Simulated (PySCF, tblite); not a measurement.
**C7H9ClO3: geometry, infrared bands and NMR shifts**

What infrared bands and NMR shifts should C7H9ClO3 (`COC(=O)[C@@H]1OC=CC[C@H]1Cl`) show?

Programs: tblite 0.8.0 and PySCF 2.14.0, with density-fitted response routines of our own. Each step states its level of theory. These are calculated values for one molecule in the gas phase, unless marked as measured. Atoms count from 0, in the outputs and in this text.

### 1 The molecule as given

20 atoms, charge 0, multiplicity 1; geometry from: force field or distance geometry start.

Bonds of the start (Å): C0–O1 1.44, O1–C2 1.34, C2–O3 1.24, C2–C4 1.54, C4–O5 1.43, O5–C6 1.36, C6–C7 1.33, C7–C8 1.49, C8–C9 1.53, C9–Cl10 1.80, C9–C4 1.54, C0–H11 1.09, C0–H12 1.09, C0–H13 1.10, C4–H14 1.10, C6–H15 1.10, C7–H16 1.09, C8–H17 1.09, C8–H18 1.10, C9–H19 1.10.

### 2 Relaxing the molecule with GFN2-xTB

What the job is given:

```
{"job": {"kind": "relax", "xc": "GFN2-xTB", "basis": "xTB"}, "charge": 0, "multiplicity": 1}
C      3.152300    -0.978700     0.187400
O      1.956400    -0.460200     0.794300
C      1.185000     0.281800    -0.018600
O      1.452500     0.559500    -1.194300
C     -0.064500     0.793600     0.725700
O     -0.647700    -0.230400     1.537100
C     -1.553900    -1.042800     0.928300
C     -2.084300    -0.845300    -0.271900
C     -1.768700     0.356400    -1.095100
C     -1.051700     1.428000    -0.270300
Cl    -2.255800     2.433100     0.619200
H      3.675600    -1.579200     0.930500
H      3.789200    -0.153800    -0.119300
H      2.891900    -1.619900    -0.662100
H      0.306500     1.580700     1.400600
H     -1.811400    -1.882600     1.583000
H     -2.801000    -1.564100    -0.671800
H     -1.143500     0.036100    -1.934600
H     -2.694000     0.766200    -1.529800
H     -0.538200     2.132500    -0.941300
```

Command:

```console
> OMP_NUM_THREADS=1 python probes_run.py task.json out
```

One launch serves the whole session: the jobs run in the order shown.

The program printed:

```text
step      E/eV     max force
  0    -988.22920    2.721
  1    -988.27368    2.876
  2    -988.32087    0.282
  3    -988.33011    0.261
  4    -988.34452    0.184
  5    -988.34805    0.143
  6    -988.35286    0.151
  7    -988.35489    0.145
  8    -988.35656    0.102
  9    -988.35776    0.072
 10    -988.35853    0.072
 11    -988.35962    0.089
 12    -988.36060    0.079
 13    -988.36146    0.075
 14    -988.36216    0.073
 15    -988.36290    0.073
 16    -988.36370    0.072
 17    -988.36449    0.066
 18    -988.36524    0.061
 19    -988.36606    0.074
 20    -988.36701    0.079
 21    -988.36803    0.084
 22    -988.36895    0.078
 23    -988.36969    0.059
 24    -988.37026    0.047
 25    -988.37070    0.045
 26    -988.37105    0.048
 27    -988.37139    0.041
 28    -988.37176    0.048
 29    -988.37215    0.046
 30    -988.37252    0.043
 31    -988.37284    0.034
 32    -988.37310    0.035
 33    -988.37330    0.031
 34    -988.37347    0.035
 35    -988.37366    0.035
 36    -988.37390    0.039
 37    -988.37416    0.039
 38    -988.37438    0.030
 39    -988.37453    0.029
 40    -988.37466    0.031
 41    -988.37481    0.030
 42    -988.37497    0.028
 43    -988.37510    0.024
 44    -988.37519    0.020
 45    -988.37529    0.026
 46    -988.37541    0.028
 47    -988.37555    0.031
 48    -988.37571    0.035
 49    -988.37586    0.033
 50    -988.37605    0.035
 51    -988.37627    0.034
 52    -988.37652    0.033
 53    -988.37676    0.033
 54    -988.37698    0.036
 55    -988.37717    0.032
 56    -988.37731    0.023
 57    -988.37742    0.023
 58    -988.37752    0.027
 59    -988.37763    0.033
 60    -988.37777    0.034
 61    -988.37797    0.034
 62    -988.37822    0.039
 63    -988.37855    0.041
 64    -988.37896    0.039
 65    -988.37943    0.048
 66    -988.37995    0.051
 67    -988.38055    0.063
 68    -988.38129    0.074
 69    -988.38222    0.082
 70    -988.38331    0.079
 71    -988.38192    0.556
 72    -988.38499    0.068
 73    -988.38579    0.058
 74    -988.38651    0.517
 75    -988.38807    0.078
 76    -988.38884    0.097
 77    -988.38531    0.792
 78    -988.39055    0.043
 79    -988.39135    0.043
 80    -988.38308    0.978
 81    -988.39235    0.037
 82    -988.39297    0.040
 83    -988.39127    0.566
 84    -988.39407    0.047
 85    -988.39450    0.060
 86    -988.39498    0.198
 87    -988.39529    0.096
 88    -988.39560    0.033
 89    -988.39594    0.044
 90    -988.39615    0.027
 91    -988.39632    0.028
 92    -988.39655    0.039
 93    -988.39678    0.029
 94    -988.39694    0.029
 95    -988.39707    0.028
 96    -988.39720    0.031
 97    -988.39730    0.023
 98    -988.39739    0.019
 99    -988.39748    0.019
100    -988.39757    0.021
101    -988.39766    0.024
102    -988.39772    0.021
103    -988.39777    0.018
104    -988.39782    0.017
105    -988.39787    0.020
106    -988.39793    0.024
107    -988.39799    0.016
108    -988.39803    0.017
109    -988.39809    0.018
110    -988.39819    0.024
111    -988.39827    0.026
112    -988.39841    0.025
113    -988.39857    0.035
114    -988.39873    0.035
115    -988.39886    0.029
116    -988.39898    0.040
117    -988.39910    0.022
118    -988.39921    0.025
119    -988.39930    0.022
120    -988.39937    0.021
121    -988.39943    0.024
122    -988.39951    0.023
123    -988.39957    0.017
124    -988.39960    0.009
```

The steps of the relaxation: (not every step is listed)

| step | energy from step 0 (eV) | largest force (eV/Å) |
| --- | --- | --- |
| 0 | 0.0000 | 2.7208 |
| 1 | -0.0445 | 2.8762 |
| 2 | -0.0917 | 0.2818 |
| 3 | -0.1009 | 0.2612 |
| 4 | -0.1153 | 0.1838 |
| 5 | -0.1188 | 0.1434 |
| 6 | -0.1237 | 0.1512 |
| 7 | -0.1257 | 0.1451 |
| 8 | -0.1274 | 0.1019 |
| 19 | -0.1369 | 0.0737 |
| 30 | -0.1433 | 0.0429 |
| 41 | -0.1456 | 0.0300 |
| 52 | -0.1473 | 0.0335 |
| 63 | -0.1494 | 0.0412 |
| 74 | -0.1573 | 0.5166 |
| 85 | -0.1653 | 0.0605 |
| 96 | -0.1680 | 0.0308 |
| 107 | -0.1688 | 0.0164 |
| 118 | -0.1700 | 0.0254 |
| 119 | -0.1701 | 0.0222 |
| 120 | -0.1702 | 0.0210 |
| 121 | -0.1702 | 0.0243 |
| 122 | -0.1703 | 0.0232 |
| 123 | -0.1704 | 0.0174 |
| 124 | -0.1704 | 0.0094 |

Close pairs (by a distance rule), those that changed most:

| bond | before (Å) | after (Å) | change (Å) |
| --- | --- | --- | --- |
| C2–O3 | 1.237 | 1.203 | -0.034 |
| C4–O5 | 1.431 | 1.402 | -0.028 |
| O1–C2 | 1.344 | 1.323 | -0.021 |
| C6–H15 | 1.096 | 1.079 | -0.017 |
| C9–Cl10 | 1.803 | 1.788 | -0.016 |
| C7–H16 | 1.091 | 1.076 | -0.015 |
| C0–O1 | 1.438 | 1.423 | -0.014 |
| C7–C8 | 1.490 | 1.501 | +0.010 |

The end geometry stands in the next job.

### 3 Vibrational analysis with GFN2-xTB

What the job is given:

```
{"job": {"kind": "ir", "xc": "GFN2-xTB", "basis": "xTB"}, "charge": 0, "multiplicity": 1}
C      2.747485    -1.192855    -0.050990
O      1.554665    -0.652823     0.507081
C      1.193824     0.562341     0.128849
O      1.789387     1.254472    -0.654907
C     -0.105649     1.010368     0.819108
O     -0.628136     0.021602     1.665270
C     -1.361964    -0.947161     1.052537
C     -1.767067    -0.930076    -0.209085
C     -1.480383     0.231522    -1.114970
C     -1.085035     1.442406    -0.279775
Cl    -2.534319     2.149804     0.491286
H      3.239884    -1.758097     0.737309
H      3.390806    -0.388588    -0.411695
H      2.488395    -1.855610    -0.878070
H      0.142438     1.864285     1.462405
H     -1.591980    -1.743060     1.743739
H     -2.343222    -1.748551    -0.604026
H     -0.663235    -0.005541    -1.805926
H     -2.359870     0.466531    -1.717396
H     -0.631173     2.229712    -0.883780
```

The program printed:

```text
mode    cm-1     km/mol
  1     -33.9      0.13
  2      31.7      2.84
  3      71.3      0.43
  4     104.4      0.86
  5     119.0      0.90
  6     185.8      4.71
  7     204.4      3.32
  8     244.3      3.89
  9     313.2      1.40
 10     328.3     19.61
 11     421.7     14.56
 12     436.8      5.38
 13     546.8      7.78
 14     567.1      6.36
 15     634.0     13.76
 16     673.5      2.84
 17     744.9     20.00
 18     768.0      8.02
 19     858.1     12.19
 20     869.4      7.56
 21     895.9      7.07
 22     934.3     10.71
 23     964.7     13.80
 24     984.8     28.06
 25     995.3      1.90
 26    1035.2      8.73
 27    1098.8     48.48
 28    1111.5     46.41
 29    1116.7      6.33
 30    1134.9     57.57
 31    1151.6      4.35
 32    1176.0      4.90
 33    1205.7    222.88
 34    1218.1     23.74
 35    1225.1    114.56
 36    1247.7      4.00
 37    1268.6      9.10
 38    1312.3     20.68
 39    1330.1     17.92
 40    1379.6     14.53
 41    1441.6     10.65
 42    1455.6     11.19
 43    1457.7      6.34
 44    1722.3     93.65
 45    1772.8    385.21
 46    2920.6     25.05
 47    2924.4     10.79
 48    2971.1      4.28
 49    2986.9     16.24
 50    2990.3     11.49
 51    2994.8      9.24
 52    3032.4      6.04
 53    3096.6      9.73
 54    3126.0     24.28
```

Which atoms move in the most intense modes:

| cm⁻¹ | km/mol | atoms |
| --- | --- | --- |
| 985 | 28.1 | C6 22 %, O5 13 %, H14 12 %, C8 12 % |
| 1099 | 48.5 | H19 18 %, H16 17 %, H18 16 %, O5 13 % |
| 1112 | 46.4 | C4 20 %, H13 16 % |
| 1135 | 57.6 | H12 18 %, H11 17 %, C0 15 %, O1 11 % |
| 1206 | 222.9 | C2 31 %, O1 24 %, H15 10 % |
| 1225 | 114.6 | H15 21 %, O5 15 %, C2 14 %, H14 13 % |
| 1722 | 93.7 | C6 47 %, C7 46 % |
| 1773 | 385.2 | C2 63 %, O3 36 % |

### 4 Chemical shifts: PBE0/pcSseg-1

The job, as its differences from that of step 3:

```diff
@@ -1,2 +1,2 @@
-{"job": {"kind": "ir", "xc": "GFN2-xTB", "basis": "xTB"}, "charge": 0, "multiplicity": 1}
+{"job": {"kind": "nmr", "xc": "PBE0", "basis": "pcSseg-1"}, "charge": 0, "multiplicity": 1}
 C      2.747485    -1.192855    -0.050990
```

Method: GIAO PBE0/pcSseg-1 NMR shielding, non-relativistic, gas phase.

The program printed:

```text
coarse grid: 18064 points
cycle   1  E = -956.9509081084  dE =  1.986e+00  |g| = 9.966e-01  |ddm| = 4.153e+00
cycle   2  E = -956.5775078088  dE =  3.734e-01  |g| = 1.746e+00  |ddm| = 2.023e+00
cycle   3  E = -957.1226325301  dE = -5.451e-01  |g| = 2.797e-01  |ddm| = 1.432e+00
cycle   4  E = -957.1354552436  dE = -1.282e-02  |g| = 1.163e-01  |ddm| = 2.700e-01
cycle   5  E = -957.1376854134  dE = -2.230e-03  |g| = 2.370e-02  |ddm| = 7.796e-02
cycle   6  E = -957.1377898776  dE = -1.045e-04  |g| = 9.664e-03  |ddm| = 2.634e-02
cycle   7  E = -957.1378095762  dE = -1.970e-05  |g| = 3.100e-03  |ddm| = 1.063e-02
cycle   8  E = -957.1378116483  dE = -2.072e-06  |g| = 7.834e-04  |ddm| = 3.264e-03
final grid: 172176 points
cycle   9  E = -957.2348487081  dE = -4.158e-05  |g| = 1.602e-02  |ddm| = 3.808e-02
cycle  10  E = -957.2347838403  dE =  6.487e-05  |g| = 2.480e-02  |ddm| = 2.754e-02
cycle  11  E = -957.2348939556  dE = -1.101e-04  |g| = 2.476e-03  |ddm| = 1.801e-02
cycle  12  E = -957.2348951183  dE = -1.163e-06  |g| = 6.328e-04  |ddm| = 2.189e-03
cycle  13  E = -957.2348951831  dE = -6.477e-08  |g| = 2.272e-04  |ddm| = 5.290e-04
cycle  14  E = -957.2348951927  dE = -9.690e-09  |g| = 6.863e-05  |ddm| = 2.166e-04
cycle  15  E = -957.2348951935  dE = -7.872e-10  |g| = 3.009e-05  |ddm| = 7.244e-05
converged SCF energy = -957.2348951935

GIAO shielding tensors (ppm)
atom      isotropic    diamagn.    paramagn.     s11        s22        s33       span
  0 C      134.933     242.854    -107.921     98.253    123.398    183.149     84.897
  1 O      143.394     401.610    -258.216    -51.343    216.572    264.953    316.296
  2 C        9.722     253.629    -243.908    -87.621     44.346     72.440    160.061
  3 O      -68.075     402.899    -470.974   -324.934   -216.468    337.176    662.110
  4 C      105.499     248.758    -143.259     86.376    107.876    122.246     35.870
  5 O      222.097     396.139    -174.042    111.797    216.611    337.883    226.086
  6 C       35.603     248.406    -212.802    -70.934     64.781    112.963    183.898
  7 C       85.709     256.228    -170.519    -12.783    101.578    168.332    181.115
  8 C      156.044     246.952     -90.908    137.443    153.991    176.697     39.255
  9 C      128.981     247.076    -118.095     98.584    117.322    171.038     72.454
 10 Cl     790.784    1145.943    -355.158    527.021    769.683   1075.650    548.629
 11 H       28.040      27.239       0.802     23.491     26.178     34.451     10.960
 12 H       26.611      27.797      -1.186     22.519     25.702     31.613      9.095
 13 H       28.230      28.887      -0.657     23.348     26.618     34.725     11.377
 14 H       26.963      29.908      -2.944     24.902     25.420     30.568      5.666
 15 H       25.102      29.351      -4.248     22.297     25.684     27.327      5.030
 16 H       26.988      30.675      -3.688     24.374     27.239     29.350      4.977
 17 H       29.260      31.137      -1.877     25.571     27.339     34.871      9.301
 18 H       29.520      29.403       0.116     24.869     27.982     35.708     10.839
 19 H       27.048      30.483      -3.435     21.358     26.817     32.970     11.611
```

It took 5.1 min on 1 thread of Intel Xeon at 2.50GHz, shared host; peak memory 1.1 GiB.

Shifts follow as δ = σ(reference) − σ, with reference shieldings (ppm) from runs at the same level and on the same kind of geometry: 1H TMS 31.72, 13C TMS 186.9, 17O H2O 336.1, 35Cl HCl 950. The references are single molecules in the gas phase, so shifts against H2O, NH3 or PH3 are not on the usual liquid scales. Atoms listed in one row are averaged.

| atoms | environment | σ (ppm) | δ (ppm) | δ scaled to CDCl3 |
| --- | --- | --- | --- | --- |
| C2 | ester carbonyl carbon | 9.7 | 177.2 | 171.0 |
| C6 | alkene carbon bearing oxygen | 35.6 | 151.3 | 145.8 |
| C7 | β carbon of an enol-ether or enamine type C=C | 85.7 | 101.2 | 96.9 |
| C4 | sp3 CH bonded to O, α to a carbonyl | 105.5 | 81.4 | 77.6 |
| C9 | sp3 CH bonded to Cl | 129.0 | 57.9 | 54.6 |
| C0 | methyl carbon bonded to O | 134.9 | 52.0 | 48.8 |
| C8 | allylic sp3 CH2 | 156.0 | 30.9 | 28.2 |
| H15 | hydrogen on an alkene carbon bearing oxygen | 25.10 | 6.61 | 6.34 |
| H14 | hydrogen on an sp3 CH bonded to O, α to a carbonyl | 26.96 | 4.75 | 4.59 |
| H16 | hydrogen on a β carbon of an enol-ether or enamine type C=C | 26.99 | 4.73 | 4.56 |
| H19 | hydrogen on an sp3 CH bonded to Cl | 27.05 | 4.67 | 4.51 |
| H11, H12, H13 | hydrogen on a methyl carbon bonded to O | 27.63 | 4.09 | 3.96 |
| H17 | hydrogen on an allylic sp3 CH2 | 29.26 | 2.46 | 2.42 |
| H18 | hydrogen on an allylic sp3 CH2 | 29.52 | 2.20 | 2.18 |
| O3 | ester carbonyl oxygen | -68.1 | 404.2 | – |
| O1 | ester alkoxy oxygen | 143.4 | 192.7 | – |
| O5 | ether oxygen | 222.1 | 114.0 | – |
| Cl10 | chlorine bonded to C | 791 | 159 | – |

The scaled column applies a straight-line fit of computed shieldings to shifts measured in CDCl3, with any fitted terms for Cl, Br or S neighbours (root-mean-square error 0.16 ppm for H, 1.9 ppm for C).

The run also stored atomic charges by several schemes (e):

| atoms | Mulliken | IAO | Hirshfeld | ESP fit |
| --- | --- | --- | --- | --- |
| C0 | -0.04 | -0.22 | -0.03 | -0.18 |
| O1 | -0.44 | -0.31 | -0.09 | -0.31 |
| C2 | 0.50 | 0.50 | 0.21 | 0.80 |
| O3 | -0.41 | -0.47 | -0.25 | -0.54 |
| C4 | 0.09 | 0.03 | 0.03 | -0.24 |
| O5 | -0.44 | -0.32 | -0.11 | -0.19 |
| C6 | 0.23 | 0.05 | 0.01 | -0.04 |
| C7 | -0.27 | -0.25 | -0.10 | -0.28 |
| C8 | -0.11 | -0.27 | -0.08 | 0.05 |
| C9 | -0.28 | -0.10 | 0.00 | -0.23 |
| Cl10 | -0.08 | -0.11 | -0.06 | -0.08 |

Mayer bond orders: C0–O1 0.86, O1–C2 1.14, C2–O3 1.92, C2–C4 0.91, C4–O5 0.92, O5–C6 1.02, C6–C7 1.83, C7–C8 1.02, C8–C9 0.98, C9–Cl10 1.03, C9–C4 0.95.

Ring of atoms C4, O5, C6, C7, C8, C9: NICS(0) -1.7, NICS(1) -2.7, NICS(1)zz -3.3 ppm.

Orbitals, density, ELF and potential are computed afterwards from the orbital file.

Frontier orbitals at PBE0/pcSseg-1, with the share of their density that lies nearest to each atom:

| orbital | energy (eV) | lies on |
| --- | --- | --- |
| HOMO | -6.70 | C7 34 %; O5 22 %; C6 19 % |
| LUMO | -0.25 | C2 37 %; O3 21 %; O1 10 % |

ELF in a plane through or near 6 of the atoms.

Ten even steps from ' ' (0.00) to '@' (1.00):
```
                                                        
                                                        
                                                        
                    ..::..      ..                      
                  --++****::  ==@@##..    ..            
                --##%%%%%%++  %%@@@@++  --++==..        
          ::..  ::%%++==%%==  %%@@@@**..++##**--        
        **@@@@**  ++######--  ==++--++--**####++..      
        ##@@@@@@++  ::++++==  --******..==****==..      
        ::%%@@@@**::--++==::  ::##%%++  ..--==::        
        ..----++..++****::    ::++**==                  
        --++**++**--++**..  ..==##%%**..                
        ..--==++==  ....  ..####..**++==..              
              ..          ==******##%%==..              
                          ------**@@@@++..              
                                --%%%%--                
                                  ::--                  
                                                        
                                                        
                                                        
```
The map spans 12.5 Å across and 10.0 Å up, centred on the molecule. Atoms in the plane (x, y in Å): C0 (-3.0, -0.3), O3 (-1.3, 1.8), C7 (1.4, -1.4), C9 (1.5, 1.1), H12 (-3.3, 0.7), H19 (1.3, 2.0).

On the surface of density 0.002 e/bohr³ the electrostatic potential runs from -1.31 V near O3 to 1.09 V near H11.

### 5 Results

| quantity | value |
| --- | --- |
| strongest single infrared mode (GFN2-xTB) | 1773 cm⁻¹, 385 km/mol |
| zero-point energy (GFN2-xTB) | 94.1 kcal/mol |
| 13C shifts against TMS (PBE0/pcSseg-1) | 177.2, 151.3, 101.2, 81.4, 57.9, 52.0, 30.9 ppm |
| 1H shifts against TMS (PBE0/pcSseg-1) | 6.61, 4.75, 4.73, 4.67, 4.09, 2.46, 2.20 ppm |
| 17O shifts against H2O (PBE0/pcSseg-1) | 404.2, 192.7, 114.0 ppm |
| 35Cl shifts against HCl (PBE0/pcSseg-1) | 159 ppm |
| surface potential, least and greatest | -1.31 V and 1.09 V |

Over 124 steps the energy fell by 0.170 eV; of the bonded pairs, C2–O3 changed most, 1.237 to 1.203 Å. The lowest mode is imaginary (34i cm⁻¹), so the xTB geometry is not a minimum. The strongest single mode, at 1773 cm⁻¹, moves mainly C2 and O3. GFN2-xTB is a fitted tight-binding method: band positions and strengths are rough. Its intensities can rank the bands wrongly. H15 (hydrogen on an alkene carbon bearing oxygen) lies farthest downfield among hydrogen, at 6.61 ppm; olefinic region. At PBE0/pcSseg-1: Shielding is most anisotropic at O3 (span 662 ppm, paramagnetic term -471 ppm).
